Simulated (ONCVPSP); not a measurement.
# Pseudopotential generation for copper: ONCV, PBE

Do these settings give a usable potential? It is generated, then checked for transferability, scattering, ghosts and hardness.

The numbers are computed with ONCVPSP 4.0.1.1 (patched build) (PBE, scalar-relativistic, spin-unpolarised reference atom).

### 1 The design

The settings as typed:

* element: copper (Cu, Z = 29)
* type: optimised norm-conserving Vanderbilt (ONCV)
* frozen core: [Ne]
* valence charge: 19
* reference configuration: 3s2 3p6 3d10 4s1
* partial waves: 3s+4s: rc 1.35 bohr, ncon 4, nbas 8, qcut 10.3 1/bohr, 2 projectors; 3p: rc 0.70 bohr, ncon 3, nbas 7, qcut 10.2 1/bohr, 2 projectors, debl 0.4 Ha; 3d: rc 1.10 bohr, ncon 4, nbas 9, qcut 14.6 1/bohr, 2 projectors, debl 3.2 Ha
* local potential: polynomial inside 0.60 bohr (lpopt 4, dvloc0 4 Ha)
* core correction: Teter function, fcfact 4.5, rcfact 1.15

### 2 The generation run

Input file Cu.dat:

```
# ATOM AND REFERENCE CONFIGURATION
# atsym  z   nc   nv     iexc    psfile
  Cu 29.00    3    4        4      upf
#
#   n    l    f
    1    0    2.00
    2    0    2.00
    2    1    6.00
    3    0    2.00
    3    1    6.00
    3    2   10.00
    4    0    1.00
#
# PSEUDOPOTENTIAL AND OPTIMIZATION
# lmax
    2
#
#   l,   rc,      ep,       ncon, nbas, qcut
    0    1.35    0.00    4    8   10.30
    1    0.70    0.00    3    7   10.20
    2    1.10    0.00    4    9   14.60
#
# LOCAL POTENTIAL
# lloc, lpopt,  rc(5),   dvloc0
    4    4    0.60    4.00
#
# VANDERBILT-KLEINMAN-BYLANDER PROJECTORs
# l, nproj, debl
    0    2    1.80
    1    2    0.40
    2    2    3.20
#
# MODEL CORE CHARGE
# icmod, fcfact, rcfact
    3    4.50    1.15
#
# LOG DERIVATIVE ANALYSIS
# epsh1, epsh2, depsh
   -6.00    5.00    0.04
#
# OUTPUT GRID
# rlmax, drl
    6.00    0.01
#
# TEST CONFIGURATIONS
# ncnf
    4
# nvcnf
#   n    l    f
    4
    3    0    2.00
    3    1    6.00
    3    2   10.00
    4    0    0.00
#
    4
    3    0    2.00
    3    1    6.00
    3    2    9.00
    4    0    0.00
#
    4
    3    0    2.00
    3    1    6.00
    3    2    8.00
    4    0    0.00
#
    5
    3    0    2.00
    3    1    6.00
    3    2    9.00
    4    0    1.00
    4    1    1.00
#
```

Run with:

```bash
$ oncvpsp.x < Cu.dat > Cu.out
```

Output in Cu.out (without the consistency checks and plot data):

```text
ONCVPSP  (Optimized Norm-Conservinng Vanderbilt PSeudopotential)
scalar-relativistic version 4.0.1.1, modified

#   n    l    f        energy (Ha)
    1    0    2.00    -3.2527452E+02
    2    0    2.00    -3.9045224E+01
    2    1    6.00    -3.3698282E+01
    3    0    2.00    -4.2152924E+00
    3    1    6.00    -2.6512387E+00
    3    2   10.00    -1.8516466E-01
    4    0    1.00    -1.6941097E-01

Reference configufation results
  iterations    31
  all-electron total energy (Ha)   -1.65484922D+03

Begin loop to  construct optimized pseudo wave functions
and semi-local pseudopoentials for all angular momenta

Calculating optimized projector #   1

 for l=   0

    Fraction of norm inside rc  0.975684
    Optimizing pswf for qcut=  10.31 a_B^-1,  ecut=  53.17 Ha
    Residual kinetic energy error=  7.19D-08 Ha

    Energy error per electron        Cutoff
         Ha          eV             Ha
         0.01000     0.27211       12.42
         0.00100     0.02721       27.67
         0.00010     0.00272       36.93
         0.00001     0.00027       42.95

Calculating optimized projector #   2

 for l=   0

    Fraction of norm inside rc  0.048643
    Optimizing pswf for qcut=  10.31 a_B^-1,  ecut=  53.17 Ha
    Residual kinetic energy error=  1.63D-07 Ha

    Energy error per electron        Cutoff
         Ha          eV             Ha
         0.01000     0.27211        8.71
         0.00100     0.02721       21.01
         0.00010     0.00272       34.74
         0.00001     0.00027       42.68

WARNING wellstate: negative energy specified for n= 4 l=  1
WARNING scattering state with energy  0.25000000
WARNING will be used for the first projector

   Wellstate for l =  1  n =  4
     eigenvalue =   0.2500
     asymptotic potential =   0.7500
     half-point radius =  3.6472

Calculating optimized projector #   1

 for l=   1

    Fraction of norm inside rc  0.487637
    Optimizing pswf for qcut=  10.23 a_B^-1,  ecut=  52.28 Ha
    Residual kinetic energy error=  1.35D-03 Ha

    Energy error per electron        Cutoff
         Ha          eV             Ha
         0.01000     0.27211       33.54
         0.00100     0.02721       69.72
         0.00010     0.00272      331.67

Calculating optimized projector #   2

 for l=   1

    Fraction of norm inside rc  0.027386
    Optimizing pswf for qcut=  10.23 a_B^-1,  ecut=  52.28 Ha
    Residual kinetic energy error=  1.02D-04 Ha

    Energy error per electron        Cutoff
         Ha          eV             Ha
         0.01000     0.27211       24.41
         0.00100     0.02721       34.17
         0.00010     0.00272       54.56
         0.00001     0.00027      408.81

   Wellstate for l =  2  n =  5
     eigenvalue =   3.0148
     asymptotic potential =   3.5148
     half-point radius =  2.8551

Calculating optimized projector #   1

 for l=   2

    Fraction of norm inside rc  0.656425
    Optimizing pswf for qcut=  14.61 a_B^-1,  ecut= 106.76 Ha
    Residual kinetic energy error=  1.97D-05 Ha

    Energy error per electron        Cutoff
         Ha          eV             Ha
         0.01000     0.27211       69.11
         0.00100     0.02721       82.40
         0.00010     0.00272       93.12
         0.00001     0.00027      382.57

Calculating optimized projector #   2

 for l=   2

    Fraction of norm inside rc  0.064544
    Optimizing pswf for qcut=  14.61 a_B^-1,  ecut= 106.76 Ha
    Residual kinetic energy error=  3.88D-06 Ha

    Energy error per electron        Cutoff
         Ha          eV             Ha
         0.01000     0.27211       66.04
         0.00100     0.02721       81.71
         0.00010     0.00272       93.30
         0.00001     0.00027      102.71

Construct Vanderbilt / Kleinmman-Bylander projectors

B matrix Hermiticity error, ll=   0
   1   2    4.1661E-04

  Orthonormal projector coefficients  1.5591E+01  3.1314E+00

B matrix Hermiticity error, ll=   1
   1   2    3.4943E-04

  Orthonormal projector coefficients  1.0973E+01  3.9549E+00

B matrix Hermiticity error, ll=   2
   1   2   -3.6180E-04

  Orthonormal projector coefficients -9.8101E+00 -2.8340E+00

Model core correction analysis
  based on d2Exc/dn_idn_j

d2excae - all-electron derivatives

   -4.338144D-02   -4.014180D-02   -2.757816D-02   -1.541291D-03
   -4.014198D-02   -3.848482D-02   -2.725529D-02   -1.864240D-03
   -2.757852D-02   -2.725551D-02   -2.460790D-02   -7.274296D-03
   -1.541147D-03   -1.863896D-03   -7.272240D-03   -3.482237D-02

d2excps - pseudofunction derivatives with no core correction

   -5.479872D-02   -4.081786D-02   -2.921279D-02   -2.237881D-03
   -4.081960D-02   -3.911076D-02   -2.994117D-02   -1.899387D-03
   -2.921361D-02   -2.994134D-02   -2.604697D-02   -7.282344D-03
   -2.238051D-03   -1.899041D-03   -7.280289D-03   -3.485872D-02

rms 2nd derivative error    3.107261E-03

rmatch, rhocmatch    0.3521   76.4475

Teter function model core charge with specified parameters

d2excps - pseudofunction derivatives with core correction

   -4.209238D-02   -3.863949D-02   -2.884797D-02   -1.601011D-03
   -3.863953D-02   -3.838817D-02   -2.973549D-02   -1.790881D-03
   -2.884816D-02   -2.973566D-02   -2.596871D-02   -7.263991D-03
   -1.600863D-03   -1.790532D-03   -7.261936D-03   -3.482682D-02

rms 2nd derivative error    1.214037E-03

Pseudoatom total energy -195.971176

Diagnostic tests using Vanderbilt-Kleinman-Bylander pseudopotentials
  1 or more projectors used as specified by nproj input data

   l    rcore       rmatch      e in        delta e   norm test  slope test

   0   1.3525947   1.3936624  -4.2152924   0.0000072   1.0002465   1.0002181
   0   1.3525947   1.3936624  -0.1694110   0.0000032   1.0000312   1.0000238

   1   0.7004704   0.7217382  -2.6512387   0.0001241   1.0002260   1.0005458
   1   0.7004704   0.7217382   0.2500000   0.0005579   1.0005489   1.0005489

   2   1.1036626   1.1371722  -0.1851647  -0.0000049   1.0001255   1.0001294
   2   1.1036626   1.1371722   3.0148353   0.0000487   1.0003651   1.0003651

 Testing for bound ghosts
   n   l    E NL Schr. Eq   E Basis Diag.   E Cutoff

   1   0       -4.215285       -4.215271    144.72
   2   0       -0.169408       -0.050832    144.72

   2   1       -2.651115       -2.633299    451.15

   3   2       -0.185170       -0.169754    363.70

 Testing for highly-localized positive-energy ghosts
       l    <radius>/rc     E Basis Diag.   E Cutoff

Test configuration 0

   n   l     f        eae           eps        diff
   1   0  2.0000 -325.27451999
   2   0  2.0000  -39.04522397
   2   1  6.0000  -33.69828223
   3   0  2.0000   -4.21529237   -4.21528520    7.17D-06
   3   1  6.0000   -2.65123870   -2.65111462    1.24D-04
   3   2 10.0000   -0.18516466   -0.18516952   -4.86D-06
   4   0  1.0000   -0.16941097   -0.16940781    3.16D-06

    Total energies and differences
      AE_ref= -1.65484922D+03  AE_tst= -1.65484922D+03  dif=  0.00D+00
      PS_ref= -1.95971176D+02  PS_tst= -1.95971176D+02  dif=  1.34D-12
      PSP excitation error= -1.34D-12

Test configuration 1

   n   l     f        eae           eps        diff
   1   0  2.0000 -325.59186900
   2   0  2.0000  -39.35290449
   2   1  6.0000  -34.00678728
   3   0  2.0000   -4.53200588   -4.53156862    4.37D-04
   3   1  6.0000   -2.96913099   -2.96863268    4.98D-04
   3   2 10.0000   -0.50194273   -0.50196138   -1.86D-05

    Total energies and differences
      AE_ref= -1.65484922D+03  AE_tst= -1.65454971D+03  dif=  3.00D-01
      PS_ref= -1.95971176D+02  PS_tst= -1.95671746D+02  dif=  2.99D-01
      PSP excitation error=  8.34D-05

Test configuration 2

   n   l     f        eae           eps        diff
   1   0  2.0000 -326.21755518
   2   0  2.0000  -39.99094519
   2   1  6.0000  -34.64342349
   3   0  2.0000   -5.15541721   -5.15575026   -3.33D-04
   3   1  6.0000   -3.58743895   -3.58742255    1.64D-05
   3   2  9.0000   -1.08881248   -1.08880748    5.00D-06

    Total energies and differences
      AE_ref= -1.65484922D+03  AE_tst= -1.65376575D+03  dif=  1.08D+00
      PS_ref= -1.95971176D+02  PS_tst= -1.94887692D+02  dif=  1.08D+00
      PSP excitation error= -1.54D-05

Test configuration 3

psatom: WARNING lschvkbb convergence error n,l,iter=   3   2   3
ea(ii),et,emin,emax -1.851695E-01 -2.036865E-01 -2.036865E-01 -2.036865E-01
run_config: WARNING for fully non-local PS atom, stg. 1
 WARNING no output for configuration 4

Test configuration 4

   n   l     f        eae           eps        diff
   1   0  2.0000 -325.54362791
   2   0  2.0000  -39.33152064
   2   1  6.0000  -33.98272063
   3   0  2.0000   -4.48747822   -4.48795856   -4.80D-04
   3   1  6.0000   -2.91886881   -2.91909837   -2.30D-04
   3   2  9.0000   -0.42582113   -0.42556295    2.58D-04
   4   0  1.0000   -0.26246924   -0.26252117   -5.19D-05
   4   1  1.0000   -0.07749911   -0.07750350   -4.39D-06

    Total energies and differences
      AE_ref= -1.65484922D+03  AE_tst= -1.65459886D+03  dif=  2.50D-01
      PS_ref= -1.95971176D+02  PS_tst= -1.95720941D+02  dif=  2.50D-01
      PSP excitation error=  1.32D-04
```

It took 3.2 s on 1 thread of Intel Xeon 6975P-C, shared host.

The projector energies used in the p channel were -2.651, 0.250 Ha; the program set a typed value aside.

All-electron and pseudo partial waves u(r) = r·R(r), from the program's wave files:

```csv
r (bohr),3p AE,3p PS,3s AE,3s PS
0.068,-0.4671,0.0408,-0.0047,0.2136
0.135,-0.6469,0.1531,-0.6527,0.4175
0.202,-0.3818,0.3204,-0.6003,0.6082
0.270,0.0686,0.5251,-0.1430,0.7820
0.338,0.5084,0.7383,0.3890,0.9300
0.405,0.8478,0.9283,0.8218,1.0457
0.473,1.0774,1.0809,1.1176,1.1290
0.540,1.2005,1.1841,1.2735,1.1755
0.608,1.2438,1.2356,1.3235,1.1875
0.675,1.2281,1.2275,1.2969,1.1668
0.742,1.1744,1.1741,1.2226,1.1183
0.810,1.0962,1.0960,1.1197,1.0465
0.878,1.0059,1.0057,1.0046,0.9587
0.945,0.9126,0.9124,0.8893,0.8634
1.013,0.8186,0.8185,0.7765,0.7638
1.080,0.7300,0.7299,0.6732,0.6679
1.148,0.6459,0.6458,0.5781,0.5763
1.215,0.5699,0.5698,0.4947,0.4942
1.283,0.4999,0.4998,0.4202,0.4201
1.350,0.4379,0.4379,0.3565,0.3564
1.418,0.3819,0.3819,0.3007,0.3006
1.485,0.3330,0.3329,0.2535,0.2534
1.553,0.2892,0.2891,0.2126,0.2126
1.620,0.2513,0.2513,0.1785,0.1785
1.688,0.2176,0.2176,0.1492,0.1491
1.755,0.1886,0.1886,0.1248,0.1248
```

Densities times 4π (e/bohr³); a dash where the program caps the true core:

```csv
r (bohr),pseudo valence,true core,model core
0.068,22.53,–,314.5
0.202,41.09,–,153.5
0.338,72.7,97.63,31.64
0.473,82.48,8.971,1.836
0.608,63.25,0.7678,0.0002141
0.742,37.64,0.06552,0.002284
0.878,20.36,0.005415,0.0003214
1.013,11.16,0.000462,6.343e-07
1.148,6.282,4.001e-05,1.664e-05
1.283,3.661,3.524e-06,0
1.418,2.232,3.554e-07,0
1.553,1.425,0,0
1.688,0.9522,0,0
```

### 3 The configuration tests of the same run

1 test gave no usable energy difference (3s2 3p6 3d8 4s0).

The tests as a table, with energies relative to 3s2 3p6 3d10 4s1.

```csv
valence configuration,charge,ΔE all-electron (eV),error AE − PS (meV)
3s2 3p6 3d10 4s0,+1,8.150,+2.3
3s2 3p6 3d9 4s0,+2,29.483,-0.4
3s2 3p6 3d9 4s1 4p1,0,6.813,+3.6
```

### 4 Logarithmic derivatives

Taken from the files of the generation run. The phase is arctan(r·R′/R) of the radial function R, unwrapped, with energies in Ha. A pole is an energy at which the radial function vanishes at the test radius. The pseudo phase is shifted by a multiple of π to meet the all-electron one at the reference energy. Levels narrower than the energy grid can be missing from the poles. The last column is the largest difference on the grid between −0.5 and +0.5 Ha.

| channel | radius (bohr) | reference (Ha) | poles AE | poles PS | window around the reference with phases within 0.05 rad (Ha) | largest difference near zero (rad) |
| --- | --- | --- | --- | --- | --- | --- |
| s | 1.37 | -0.17 | -3.90 | -3.90 | the whole range | 0.000 |
| p | 0.71 | -2.65 | none | none | the whole range | 0.000 |
| d | 1.12 | -0.19 | 1.31 | 1.31 | the whole range | 0.000 |

Phases (rad) along the scan:

```csv
E (Ha),p AE,p PS,d AE,d PS
-5.96,-0.171,-0.171,1.218,1.218
-5.40,-0.345,-0.345,1.192,1.192
-4.84,-0.508,-0.508,1.159,1.159
-4.28,-0.655,-0.655,1.117,1.117
-3.72,-0.783,-0.783,1.060,1.060
-3.16,-0.892,-0.892,0.979,0.979
-2.60,-0.984,-0.984,0.854,0.854
-2.04,-1.062,-1.062,0.639,0.639
-1.48,-1.128,-1.128,0.235,0.235
-0.92,-1.185,-1.184,-0.410,-0.410
-0.36,-1.233,-1.233,-0.966,-0.966
0.20,-1.275,-1.275,-1.276,-1.276
0.76,-1.312,-1.312,-1.454,-1.454
1.32,-1.345,-1.345,-1.572,-1.572
1.88,-1.374,-1.374,-1.665,-1.665
2.44,-1.401,-1.400,-1.747,-1.747
3.00,-1.424,-1.424,-1.831,-1.831
3.56,-1.446,-1.446,-1.928,-1.928
4.12,-1.466,-1.466,-2.052,-2.052
4.68,-1.485,-1.485,-2.229,-2.228
```

### 5 Plane-wave cutoff and ghosts

Read off the output, the cutoffs (Ha) at which the residual kinetic energy of the hardest occupied pseudo-wave falls to 1 and 0.1 mHa per electron: 82 Ha and 332 Ha.

The program's own ghost test: no bound ghost flagged; no localised positive-energy state flagged.

Cutoff (Ha) at which the first wave of each channel reaches a given error (Ha per electron):

```csv
error,s,p,d
1.0e-02,12.4,33.5,69.1
3.2e-03,15.2,38.8,76.1
1.0e-03,27.7,69.7,82.4
3.2e-04,32.7,268.5,87.7
1.0e-04,36.9,331.7,93.1
3.2e-05,40.2,454.6,100.1
```

### 6 Outcome

```
                                                quantity                                                value
  cutoffs for 1 and 0.1 mHa per electron, occupied waves                                     82 Ha and 332 Ha
                                            bound ghosts                                           none found
                                          GHOST(+) flags                                   none at low energy
                            largest test error (AE − PS)  +3.6 meV, for 3s2 3p6 3d9 4s1 4p1 (1 test unsolved)
largest phase difference near zero energy, channels read                                            0.000 rad
 rms error of d²Exc/dn², without and with the model core                                    3.11 and 1.21 mHa
                 projector energies reset by the program                                  p: -2.651, 0.250 Ha
```

What this shows: By total energies transferability is very good where solved: the largest error is 3.6 meV on 6.8 eV, for 3s2 3p6 3d9 4s1 4p1. Of the tests 1 gave no usable energy difference, which is a warning in itself. The potential is very hard: the looser tolerance needs 82 Ha. The tighter tolerance needs 332 Ha, and converged work needs a cutoff nearer that. At the looser tolerance the 3d wave is the slowest; 3p needs 70 Ha. It is free of bound ghosts as far as tested. Near zero energy the phases of the channels with partial waves agree within 0.001 rad. These are tests on the free atom; a crystal test is still owed.
